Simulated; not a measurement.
# SiGe2C2: a trial structure relaxed, part 2 of 2

Where does this trial cell of SiGe2C2 go when cell and atoms are let free?

DFT PBE, scalar-relativistic, plane waves, PAW. Earlier steps stand in the parts before.

### 4 Final relaxation

The end of the coarse run is made exact in the group found at a tolerance of 0.06 Å and reduced to its primitive cell.

input.yaml reads:

```yaml
crystal:
  lattice:
    - [3.0449607477, 0.0, 0.0]
    - [-1.5224803739, 2.6370133611, 0.0]
    - [0.0, 0.0, 7.4633610274]
  atoms:
    - { symbol: Si, position: [0.0, 0.0, 0.0] }
    - { symbol: Ge, position: [0.3333333333, 0.6666666667, 0.6788106203] }
    - { symbol: Ge, position: [0.6666666667, 0.3333333333, 0.3211893797] }
    - { symbol: C, position: [0.3333333333, 0.6666666667, 0.1516658502] }
    - { symbol: C, position: [0.6666666667, 0.3333333333, 0.8483341498] }
basis:
  ecutwfc: 420
kpoints:
  mp_grid: { grid: [12, 12, 6] }
hamiltonian:
  xc: pbe
scf:
  occupations: { method: gaussian, width: 0.1 }
output:
  forces: true
  stress: true
  eigenvalues: true
  write_density: true
  write_potential: true
  elf: true
  volumetric_format: npy
relax:
  adjacent_minimum: "off"
  f_tol: 0.01
  max_steps: 80
  cell: { stress_tol: 0.05 }
```

Started as:

```
$ dft run input.yaml --threads 1 --pin off --max-ram 2560MiB --backend cpu --events-out ev --progress --plain --runs-dir out
```

The program printed:

```text
Warning: RAYON_NUM_THREADS=1 ignored (pool sized by the plan → 1); use --threads N
Engine: dft, x86_64-unknown-linux-gnu
Pseudopotentials: kind: paw
Pseudopotential: Si, paw, valence charge 4, recommended cutoff 420 eV (normal), Si.paw
Pseudopotential: Ge, paw, valence charge 14, recommended cutoff 420 eV (normal), Ge.paw
Pseudopotential: C, paw, valence charge 4, recommended cutoff 420 eV (normal), C.paw
Functional definition: PBE
  parameter kappa = 0.804
  parameter beta = 0.06672455060314922
  exchange = pbe_x(kappa = kappa, mu = beta*pi^2/3)
  correlation = pbe_c(beta = beta)
Crystal: 5 atoms, lattice volume = 59.928 Å³
Basis set: ecut = 420 eV, 1165 PW (Γ), exchange–correlation on 48×48×100 points (8 copies of the dense FFT grid, shifted against one another)
Bands: 25, of which v1, the nominal top of the filled ones, is band 20 counted from 1 (19 counted from 0)
Symmetry: 12 space group operations
Space group: P-3m1 (ITA 164), of the structure as read, at distance tolerance 3.9e-5 Å
k-points: 100 of 864
Non-local potential: Si, projectors of the file, l = 0: 2, l = 1: 2, l = 2: 2
Non-local potential: Ge, projectors of the file, l = 0: 2, l = 1: 2, l = 2: 3, l = 3: 1
Non-local potential: C, projectors of the file, l = 0: 2, l = 1: 2, l = 2: 1
PAW form: soft (Blöchl's): semilocal exchange-correlation on the pseudo side does not see the compensation charge
PAW one-centre angular grid: Si, 110 points (default); XC on 64 Gauss nodes
PAW one-centre angular grid: Ge, 590 points (default); XC on 64 Gauss nodes
PAW one-centre angular grid: C, 110 points (default); XC on 64 Gauss nodes
Initial density: superposition of atomic densities (neutral atoms: chi_scale 0, normalization atom), corrected by the library's trained network
Initial wavefunctions: pseudopotential atomic-orbital guess
Functional: x = pbe(κ = 0.804, μ = 0.2195149727645171), c = pbe(β = 0.06672455060314922)
SCF iter   1: F=—  HF=-9723.737135 eV  |F-HF|=—  |Δ(HF+E_count)|=         —  Δρ=5.99e-3  dr2=1.48e-1  ethr=1.77e-3  ⟨swp⟩=5.4  Hψ=11021  notcnv=0
preconditioner: auto → Kerker (q_TF=auto, 2.551 Å⁻¹)  [metal: Δε(μ)=0.009 eV  Ē_g=19.146 eV  σ=0.100 eV  W_gap=0.05  n_scr=24 (ndim 8)  ℏωp=30.3 eV  f_vac=0.000  D(μ)=0.88/eV (n_scr^D=2)]
SCF iter   2: F=—  HF=-9723.725145 eV  |F-HF|=—  |Δ(HF+E_count)|=   1.20e-2  Δρ=3.42e-3  dr2=5.64e-2  ethr=3.70e-4  ⟨swp⟩=1.0  Hψ=3300  notcnv=0
SCF iter   3: F=—  HF=-9723.717538 eV  |F-HF|=—  |Δ(HF+E_count)|=   7.61e-3  Δρ=1.10e-3  dr2=3.77e-3  ethr=1.41e-4  ⟨swp⟩=2.0  Hψ=2796  notcnv=0
SCF iter   4: F=—  HF=-9723.716791 eV  |F-HF|=—  |Δ(HF+E_count)|=   7.47e-4  Δρ=5.92e-4  dr2=4.28e-4  ethr=9.41e-6  ⟨swp⟩=2.0  Hψ=4342  notcnv=0  defer=1
SCF iter   5: F=—  HF=-9723.716713 eV  |F-HF|=—  |Δ(HF+E_count)|=   7.74e-5  Δρ=2.48e-4  dr2=4.49e-5  ethr=1.07e-6  ⟨swp⟩=3.0  Hψ=4475  notcnv=0  defer=1
SCF iter   6: F=—  HF=-9723.716719 eV  |F-HF|=—  |Δ(HF+E_count)|=   5.68e-6  Δρ=5.76e-5  dr2=3.07e-6  ethr=1.12e-7  ⟨swp⟩=2.5  Hψ=3395  notcnv=0  defer=39
SCF iter   7: F=—  HF=-9723.716719 eV  |F-HF|=—  |Δ(HF+E_count)|=   9.82e-8  Δρ=1.27e-5  dr2=1.63e-7  ethr=7.67e-9  ⟨swp⟩=2.2  Hψ=3525  notcnv=0  defer=39
SCF iter   8: F=-9723.716719 eV  HF=-9723.716719 eV  |F-HF|=2.07e-10  |Δ(HF+E_count)|=   2.01e-8  Δρ=3.68e-6  dr2=1.00e-8  ethr=2.50e-10  ⟨swp⟩=10.7  Hψ=15368  notcnv=0
SCF 1 converged in 8 iterations: F = -9723.716719 eV  dr2 = 1.00e-8
relax step   1: F+E_penalty+E_count = -9723.71671905 eV  Δ(F+E_penalty+E_count) = +0.000e0 eV  max|allowed force component| = 1.031e-1 eV/Å  Δτ_max = 0.0000 Å  P = -0.039 GPa  Ω = 59.928 Å³  (8 SCF iters, dr2 threshold 1.00e-7 eV, accepted)
Crystal: 5 atoms, lattice volume = 59.118 Å³
Initial density: handed on by an earlier stage of this run
Initial wavefunctions: those handed on with the density
iter 1 solved again at ethr=1.24e-5 eV; its pass at ethr=3.10e-3 eV (dr2=4.96e-3 eV) is discarded
SCF iter   1: F=—  HF=-9723.714090 eV  |F-HF|=—  |Δ(HF+E_count)|=         —  Δρ=3.35e-3  dr2=5.05e-3  ethr=1.24e-5  ⟨swp⟩=1.0  Hψ=12799  notcnv=0
preconditioner: auto → Kerker (q_TF=auto, 2.556 Å⁻¹)  [metal: Δε(μ)=0.075 eV  Ē_g=19.154 eV  σ=0.100 eV  W_gap=0.40  n_scr=24 (ndim 8)  ℏωp=30.5 eV  f_vac=0.000  D(μ)=0.90/eV (n_scr^D=2)]
SCF iter   2: F=—  HF=-9723.713231 eV  |F-HF|=—  |Δ(HF+E_count)|=   8.59e-4  Δρ=1.90e-3  dr2=1.81e-3  ethr=1.24e-5  ⟨swp⟩=1.4  Hψ=2577  notcnv=0
SCF iter   3: F=—  HF=-9723.712849 eV  |F-HF|=—  |Δ(HF+E_count)|=   3.82e-4  Δρ=3.41e-4  dr2=9.24e-5  ethr=4.54e-6  ⟨swp⟩=2.1  Hψ=3203  notcnv=0
SCF iter   4: F=—  HF=-9723.712812 eV  |F-HF|=—  |Δ(HF+E_count)|=   3.66e-5  Δρ=1.33e-4  dr2=1.09e-5  ethr=2.31e-7  ⟨swp⟩=2.0  Hψ=4499  notcnv=0
SCF iter   5: F=—  HF=-9723.712809 eV  |F-HF|=—  |Δ(HF+E_count)|=   2.86e-6  Δρ=5.89e-5  dr2=1.95e-6  ethr=2.72e-8  ⟨swp⟩=2.0  Hψ=3749  notcnv=0
SCF iter   6: F=-9723.712809 eV  HF=-9723.712809 eV  |F-HF|=9.79e-8  |Δ(HF+E_count)|=   1.54e-7  Δρ=1.12e-5  dr2=1.60e-7  ethr=1.25e-9  ⟨swp⟩=9.5  Hψ=17928  notcnv=0
SCF 2 converged in 6 iterations: F = -9723.712809 eV  dr2 = 1.60e-7
relax step   2: F+E_penalty+E_count = -9723.71280918 eV  Δ(F+E_penalty+E_count) = +3.910e-3 eV  max|allowed force component| = 2.087e-1 eV/Å  Δτ_max = 0.0369 Å  P = +0.081 GPa  Ω = 59.118 Å³  energy of the carried Pulay correction = +1.007e-3 eV  (6 SCF iters, dr2 threshold 5.00e-7 eV, rejected (line search))
Crystal: 5 atoms, lattice volume = 59.533 Å³
iter 1 solved again at ethr=3.78e-6 eV; its pass at ethr=3.10e-3 eV (dr2=1.51e-3 eV) is discarded
SCF iter   1: F=—  HF=-9723.719816 eV  |F-HF|=—  |Δ(HF+E_count)|=         —  Δρ=1.85e-3  dr2=1.58e-3  ethr=3.78e-6  ⟨swp⟩=3.0  Hψ=12784  notcnv=0
preconditioner: auto → Kerker (q_TF=auto, 2.553 Å⁻¹)  [metal: Δε(μ)=0.048 eV  Ē_g=19.162 eV  σ=0.100 eV  W_gap=0.26  n_scr=24 (ndim 8)  ℏωp=30.4 eV  f_vac=0.000  D(μ)=0.88/eV (n_scr^D=2)]
SCF iter   2: F=—  HF=-9723.719528 eV  |F-HF|=—  |Δ(HF+E_count)|=   2.87e-4  Δρ=1.03e-3  dr2=5.43e-4  ethr=3.78e-6  ⟨swp⟩=1.6  Hψ=2731  notcnv=0
SCF iter   3: F=—  HF=-9723.719399 eV  |F-HF|=—  |Δ(HF+E_count)|=   1.29e-4  Δρ=1.95e-4  dr2=3.00e-5  ethr=1.36e-6  ⟨swp⟩=2.2  Hψ=3275  notcnv=0
SCF iter   4: F=—  HF=-9723.719392 eV  |F-HF|=—  |Δ(HF+E_count)|=   7.93e-6  Δρ=7.86e-5  dr2=3.34e-6  ethr=7.51e-8  ⟨swp⟩=2.0  Hψ=4500  notcnv=0
SCF iter   5: F=—  HF=-9723.719390 eV  |F-HF|=—  |Δ(HF+E_count)|=   1.60e-6  Δρ=3.53e-5  dr2=4.87e-7  ethr=8.36e-9  ⟨swp⟩=2.3  Hψ=4369  notcnv=0
SCF iter   6: F=—  HF=-9723.719390 eV  |F-HF|=—  |Δ(HF+E_count)|=   6.82e-8  Δρ=5.82e-6  dr2=2.76e-8  ethr=1.22e-9  ⟨swp⟩=2.9  Hψ=4299  notcnv=0
SCF iter   7: F=—  HF=-9723.719390 eV  |F-HF|=—  |Δ(HF+E_count)|=   2.64e-9  Δρ=1.00e-6  dr2=1.42e-9  ethr=6.90e-11  ⟨swp⟩=2.6  Hψ=3348  notcnv=0
SCF iter   8: F=—  HF=-9723.719390 eV  |F-HF|=—  |Δ(HF+E_count)|=  1.26e-10  Δρ=2.43e-7  dr2=9.30e-11  ethr=3.54e-12  ⟨swp⟩=3.0  Hψ=4540  notcnv=0
SCF iter   9: F=-9723.719390 eV  HF=-9723.719390 eV  |F-HF|=9.09e-12  |Δ(HF+E_count)|=  5.46e-12  Δρ=7.76e-8  dr2=1.04e-11  ethr=1.00e-12  ⟨swp⟩=5.4  Hψ=9916  notcnv=0
SCF 3 converged in 9 iterations: F = -9723.719390 eV  dr2 = 1.04e-11
relax step   3: F+E_penalty+E_count = -9723.71939002 eV  Δ(F+E_penalty+E_count) = -2.671e-3 eV  max|allowed force component| = 2.668e-2 eV/Å  Δτ_max = 0.0180 Å  P = +0.009 GPa  Ω = 59.533 Å³  energy of the carried Pulay correction = +4.887e-4 eV  (9 SCF iters, accepted)
[... 10 lines left out ...]
relax step   4: F+E_penalty+E_count = -9723.72009196 eV  Δ(F+E_penalty+E_count) = -7.019e-4 eV  max|allowed force component| = 2.964e-2 eV/Å  Δτ_max = 0.0098 Å  P = -0.006 GPa  Ω = 59.337 Å³  energy of the carried Pulay correction = +7.334e-4 eV  (6 SCF iters, dr2 threshold 1.52e-7 eV, accepted)
[... 11 lines left out ...]
relax step   5: F+E_penalty+E_count = -9723.72072637 eV  Δ(F+E_penalty+E_count) = -6.344e-4 eV  max|allowed force component| = 2.723e-2 eV/Å  Δτ_max = 0.0093 Å  P = +0.066 GPa  Ω = 59.169 Å³  energy of the carried Pulay correction = +9.428e-4 eV  (6 SCF iters, dr2 threshold 3.04e-7 eV, accepted)
[... 12 lines left out ...]
relax step   6: F+E_penalty+E_count = -9723.72178557 eV  Δ(F+E_penalty+E_count) = -1.059e-3 eV  max|allowed force component| = 3.278e-2 eV/Å  Δτ_max = 0.0316 Å  P = -0.040 GPa  Ω = 58.541 Å³  energy of the carried Pulay correction = +1.733e-3 eV  (7 SCF iters, dr2 threshold 9.02e-8 eV, accepted)
[... 10 lines left out ...]
relax step   7: F+E_penalty+E_count = -9723.72202223 eV  Δ(F+E_penalty+E_count) = -2.367e-4 eV  max|allowed force component| = 4.777e-3 eV/Å  Δτ_max = 0.0145 Å  P = +0.037 GPa  Ω = 58.818 Å³  energy of the carried Pulay correction = +1.383e-3 eV  (6 SCF iters, dr2 threshold 2.48e-7 eV, accepted)
[... 10 lines left out ...]
relax step   8: F+E_penalty+E_count = -9723.72213673 eV  Δ(F+E_penalty+E_count) = -1.145e-4 eV  max|allowed force component| = 9.934e-4 eV/Å  Δτ_max = 0.0039 Å  P = +0.001 GPa  Ω = 58.750 Å³  energy of the carried Pulay correction = +1.469e-3 eV  (6 SCF iters, dr2 threshold 1.17e-8 eV, accepted)
Initial wavefunctions: pseudopotential atomic-orbital guess (no wavefunctions were taken with the density)
iter 1 solved again at ethr=2.85e-7 eV; its pass at ethr=3.10e-3 eV (dr2=1.14e-4 eV) is discarded
SCF iter   1: F=—  HF=-9723.720961 eV  |F-HF|=—  |Δ(HF+E_count)|=         —  Δρ=6.68e-5  dr2=4.39e-7  ethr=2.85e-7  ⟨swp⟩=2.3  Hψ=16345  notcnv=0
preconditioner: auto → Kerker (q_TF=auto, 2.559 Å⁻¹)  [metal: Δε(μ)=0.030 eV  Ē_g=19.188 eV  σ=0.100 eV  W_gap=0.17  n_scr=22 (ndim 8)  ℏωp=30.6 eV  f_vac=0.000  D(μ)=0.78/eV (n_scr^D=2)]
SCF iter   2: F=—  HF=-9723.720954 eV  |F-HF|=—  |Δ(HF+E_count)|=   6.71e-6  Δρ=3.64e-5  dr2=1.17e-7  ethr=1.10e-9  ⟨swp⟩=2.0  Hψ=4499  notcnv=0
SCF iter   3: F=—  HF=-9723.720954 eV  |F-HF|=—  |Δ(HF+E_count)|=   3.58e-7  Δρ=9.83e-6  dr2=9.12e-9  ethr=2.93e-10  ⟨swp⟩=2.0  Hψ=3444  notcnv=0
SCF iter   4: F=—  HF=-9723.720954 eV  |F-HF|=—  |Δ(HF+E_count)|=   2.26e-8  Δρ=1.14e-6  dr2=5.71e-10  ethr=2.28e-11  ⟨swp⟩=2.0  Hψ=4499  notcnv=0
SCF iter   5: F=—  HF=-9723.720954 eV  |F-HF|=—  |Δ(HF+E_count)|=  8.37e-11  Δρ=4.08e-7  dr2=1.27e-10  ethr=1.43e-12  ⟨swp⟩=2.2  Hψ=4108  notcnv=0
SCF iter   6: F=-9723.720954 eV  HF=-9723.720954 eV  |F-HF|=1.09e-11  |Δ(HF+E_count)|=  2.18e-11  Δρ=9.11e-8  dr2=2.08e-11  ethr=1.00e-12  ⟨swp⟩=5.5  Hψ=11032  notcnv=0
SCF 9 converged in 6 iterations: F = -9723.720954 eV  dr2 = 2.08e-11
relax step   9: F+E_penalty+E_count = -9723.72095445 eV  Δ(F+E_penalty+E_count) = +1.182e-3 eV  max|allowed force component| = 1.557e-3 eV/Å  Δτ_max = 0.0000 Å  P = -0.023 GPa  Ω = 58.750 Å³  stress off target by 3.21e-2 GPa  SCF on the basis re-selected at this cell (its energy is not comparable with the rows above)  (6 SCF iters)
basis re-selected at this cell: Δ(F+E_penalty+E_count) = +1.182e-3 eV, ΔP = -0.023 GPa vs the last step (what re-selecting the basis moved, of the pressure what is left beyond the Pulay correction that the steps carried, after the strain that the cell walked since its last selection, with what the two solves' SCF thresholds leave and, on support functions, any second-order correction that the steps lacked; it is no measure of the basis error at this ecutwfc). This SCF's stress stands 3.21e-2 GPa from its target on what of the cell is left free (relax.cell.stress_tol is 5.00e-2 GPa) and its largest allowed force component is 1.56e-3 eV/Å (relax.f_tol is 1.00e-2 eV/Å): within both
SCF converged after 6 iterations
Free energy (F): -9723.720954 eV
Harris-Foulkes:  -9723.720954 eV  (|F-HF|=1.09e-11)
Internal energy: -9723.717073 eV  (E = F + TS)
E sigma→0 (E₀):  -9723.719014 eV
Entropy (-TS):   -0.003882 eV (-0.776 meV/atom)
Fermi energy:    12.671633 eV
--- Per-component energies (eV) ---
  E_band       = -126.464242
  E_kinetic    = 443.863957
  E_local      = -4640.812581  (includes V_loc(G=0)·N_el)
  E_nonlocal   = 910.228262
  E_hartree    = 2045.299543
  E_xc         = -305.013308
  E_vxc        = -298.707693  (∫ρ·V_xc dr)
  E_paw        = -4745.212691  (= ΣΔE_a)
  E_vpaw       = -631.636015  (= ΣTr[D̂ρ^β])
  E_aug_tail   = 0.000782  (compensation charges beyond the density's cutoff)
  E_ewald      = -3432.071038
  E_smearing   = -0.003882  (= −TS)
  E_closure    = -0.000000  (closes the sum)
  Σ components = -9723.720954   (vs F -9723.720954, Δ=0.00e0)
--- Forces (eV/Å), atoms counted from 1 ---
  atom   1  Si    -0.00000000     0.00000000     0.00000000
  atom   2  Ge    -0.00000000     0.00000000     0.00073683
  atom   3  Ge     0.00000000    -0.00000000    -0.00073683
  atom   4  C      0.00000000    -0.00000000    -0.00155677
  atom   5  C      0.00000000     0.00000000     0.00155677
  max |Σ_I F_I| component: 1.11e-16 eV/Å
--- Stress (GPa, compression-positive) ---
       -0.017783      -0.000000       0.000000
       -0.000000      -0.017783       0.000000
        0.000000       0.000000      -0.032104
  P = ⅓ Tr σ = -0.0226 GPa (-0.226 kbar)
--- Band table (eV; the first three rows and the last of 100) ---
  k-point 0: bands = ["-12.3231", "-12.3231", "-12.3173", "-12.3173", "-12.2917", "-12.2914", "-12.2622", "-12.2622", "-12.2363", "-12.2363", "-4.2666", "-2.1494", "0.8795", "6.6266", "7.5234", "11.4467", "11.4467", "11.9019", "11.9019", "14.7419", "17.0083", "17.1047", "17.5649", "17.5649", "18.9430"]
  k-point 1: bands = ["-12.3231", "-12.3231", "-12.3173", "-12.3173", "-12.2921", "-12.2911", "-12.2621", "-12.2621", "-12.2363", "-12.2363", "-4.2412", "-2.2620", "1.1550", "5.5557", "8.6682", "11.4524", "11.4524", "11.8969", "11.8969", "14.2966", "16.9373", "17.3842", "17.4906", "17.4906", "19.0633"]
  k-point 2: bands = ["-12.3232", "-12.3232", "-12.3173", "-12.3173", "-12.2924", "-12.2907", "-12.2621", "-12.2621", "-12.2363", "-12.2363", "-4.1855", "-2.4679", "1.8464", "4.2724", "10.1608", "11.4637", "11.4637", "11.8861", "11.8861", "13.2671", "16.9211", "17.3674", "17.3674", "17.7334", "19.2801"]
  k-point 99: bands = ["-12.3147", "-12.3147", "-12.3084", "-12.2824", "-12.2824", "-12.2806", "-12.2739", "-12.2633", "-12.2272", "-12.2272", "1.2242", "1.2242", "3.4859", "3.8652", "3.8652", "5.8629", "8.1672", "8.1672", "9.7769", "9.7769", "11.8007", "11.9278", "17.3767", "17.3767", "19.3650"]
--- Relaxed structure (8 steps of the walk, 7 accepted, 1 SCFs on fresh bases) ---
  F+E_penalty+E_count = -9723.72095445 eV   max|allowed force component| = 1.557e-3 eV/Å   (the final SCF, on the basis selected at the relaxed cell)
  cell:  # Å, volume = 58.7498 Å³
    - [3.0448903540042473, 2.8866837462220454e-11, 2.0945776929195372e-29]
    - [-1.522445177027123, 2.636952398291437, 1.916104791552066e-18]
    - [-4.2240587505096266e-32, 5.423022134394527e-18, 7.316994843409226]
  atoms:
    - { symbol: Si, position: [-5.470233026244953e-35, 2.282328630143123e-37, 0.0] }
    - { symbol: Ge, position: [0.3333333333333333, 0.6666666666666666, 0.6714461778530727] }
    - { symbol: Ge, position: [0.6666666666666667, 0.3333333333333333, 0.32855382214692735] }
    - { symbol: C, position: [0.3333333333333333, 0.6666666666666666, 0.15644543447773945] }
    - { symbol: C, position: [0.6666666666666667, 0.3333333333333333, 0.8435545655222605] }
```

Run time: 56 s. Hardware: 1 thread of AMD EPYC 7R43 (Zen 3), shared host; peak memory 0.49 GiB.

Relaxation path:

| step | E - E(step 1) (eV/cell) | largest force component (eV/Å) | pressure (GPa) | volume (Å³) |
| --- | --- | --- | --- | --- |
| 1 | 0.0000 | 0.1031 | -0.04 | 59.93 |
| 2 | 0.0039 | 0.2087 | 0.08 | 59.12 |
| 3 | -0.0027 | 0.0267 | 0.01 | 59.53 |
| 4 | -0.0034 | 0.0296 | -0.01 | 59.34 |
| 5 | -0.0040 | 0.0272 | 0.07 | 59.17 |
| 6 | -0.0051 | 0.0328 | -0.04 | 58.54 |
| 7 | -0.0053 | 0.0048 | 0.04 | 58.82 |
| 8 | -0.0054 | 0.0010 | 0.00 | 58.75 |
| 9 | -0.0042 | 0.0016 | -0.02 | 58.75 |

Step 1 is the start. Step 9 repeats the geometry before it on a plane-wave basis chosen anew for that cell, so its energy need not be comparable with the rows above. Step 2 was tried and not accepted.

|  | before | after | change |
| --- | --- | --- | --- |
| a (Å) | 3.045 | 3.045 | 0.0 % |
| b (Å) | 3.045 | 3.045 | 0.0 % |
| c (Å) | 7.463 | 7.317 | -2.0 % |
| volume (Å³/atom) | 11.99 | 11.75 | -2.0 % |
| shortest distance (Å) | 2.091 | 2.098 | +0.3 % |
| space group (0.01 Å) | P-3m1 | P-3m1 | same |

The run keeps the 12 symmetry operations of the start, so it could not have lowered the symmetry.

Density in a lattice plane of the grid's cell (edges 3.04 and 7.32 Å, at 0.333 of the third edge), which holds Ge and C.

Ten even steps from ' ' (0.10 e/Å³) to '@' (32.78 e/Å³):
```
                    
                    
                    
                    
                    
                    
                    
                    
                    
                    
                    
            ....    
          ..##@@::  
            **%%::  
                    
                    
                    
                    
                    
                    
```
Columns run along the first of these edges and rows up along the second, over one cell in 10 and 20 even steps from the bottom left corner. Atoms in the plane (fractional): Ge at (0.67, 0.33), C at (0.67, 0.84).

ELF in the same plane.

Ten even steps from '0' (0.02) to '9' (0.82):
```
6445788887
7436997699
7325982169
6325885478
5334688887
4333455555
4444321123
4555310013
4554321122
3333355554
4223566666
4224542245
4324410013
4334310013
5555432123
6776532224
7897521114
7998510013
6897310013
4555433333
```
Columns run along the first of these edges and rows up along the second, over one cell in 10 and 20 even steps from the bottom left corner. Atoms in the plane (fractional): Ge at (0.67, 0.33), C at (0.67, 0.84).

Both are smooth fields of the valence electrons: close to the nuclei they are not physical.

The highest ELF values outside the cores: 0.86 on the C–Si line, 0.8 Å from C; 0.79 on the C–Ge line, 0.7 Å from C; 0.58 beside Ge, off the lines to its neighbours, 1.2 Å from Ge.

### 5 Changing settings: symmetry.detect false, mp_grid.shift [0.5, 0.5, 0.5]

input.yaml reads:

```yaml
crystal:
  lattice:
    - [3.044890354, 0.0, 0.0]
    - [-1.522445177, 2.6369523983, 0.0]
    - [0.0, 0.0, 7.3169948434]
  atoms:
    - { symbol: Si, position: [0.0, 0.0, 0.0] }
    - { symbol: Ge, position: [0.3333333333, 0.6666666667, 0.6714461779] }
    - { symbol: Ge, position: [0.6666666667, 0.3333333333, 0.3285538221] }
    - { symbol: C, position: [0.3333333333, 0.6666666667, 0.1564454345] }
    - { symbol: C, position: [0.6666666667, 0.3333333333, 0.8435545655] }
  symmetry: { detect: false }
basis:
  ecutwfc: 420
kpoints:
  mp_grid: { grid: [12, 12, 6], shift: [0.5, 0.5, 0.5] }
hamiltonian:
  xc: pbe
scf:
  occupations: { method: gaussian, width: 0.1 }
output:
  forces: true
  eigenvalues: true
  stress: true
```

Started as:

```
$ dft run input.yaml --threads 1 --pin off --max-ram 2560MiB --backend cpu --events-out ev --progress --plain --runs-dir out
```

The program printed, shortened:

```text
Warning: RAYON_NUM_THREADS=1 ignored (pool sized by the plan → 1); use --threads N
[...]
[... 5 set-up lines as earlier in the session ...]
[...]
Crystal: 5 atoms, lattice volume = 58.750 Å³
[...]
  atom   2  Ge     0.00116139    -0.00067053    -0.00875632
  atom   3  Ge    -0.00116142     0.00067052     0.00875603
  atom   4  C      0.00903028    -0.00521351     0.01912995
  atom   5  C     -0.00903020     0.00521353    -0.01912992
[...]
--- Stress (GPa, compression-positive) ---
        0.190217      -0.180275      -0.002463
       -0.180275      -0.017947       0.001422
       -0.002463       0.001422      -0.318804
  P = ⅓ Tr σ = -0.0488 GPa (-0.488 kbar)
--- Band table (eV; the first three rows and the last of 432) ---
[... band rows left out ...]
[...]
```

Run time: 37 s. Hardware: 1 thread of AMD EPYC 7R43 (Zen 3), shared host; peak memory 0.78 GiB.

```csv
run,ending,energy change,pressure (GPa),gap (eV),force (eV/Å),cycles,time
step 4,converged,0,0.0,0.00,0.00,-,56 s
variant,converged,-0.2 meV/atom,0.0,0.00,0.02,7,37 s
```

Changing the use of symmetry and k-point mesh moves the energy by -0.2 meV/atom, and the largest force goes from 0.00 to 0.02 eV/Å. The energy is not variational in the mesh, so the sign tells nothing.

### 6 Results

This closing draws on all 2 parts. Changes of volume or cell count from the first structure of part 1.

| quantity | value |
| --- | --- |
| symmetry at the end (tolerance 0.05 Å) | space group P-3m1 (No. 164) |
| conventional cell | a = 3.045 Å, b = 3.045 Å, c = 7.317 Å, α = 90.00°, β = 90.00°, γ = 120.00° |
| volume | 11.75 Å³/atom |
| energy over the elements | +0.79 eV/atom |
| gap on the mesh | none (metal) |

**Reading.** The space group P-3m1 (No. 164) is kept, and the volume per atom shrinks by 33.5 % from the first guess. The formation energy is positive, so the separate elements lie lower. No finished test with a distortion of lower symmetry is shown, so the end may be a saddle point.
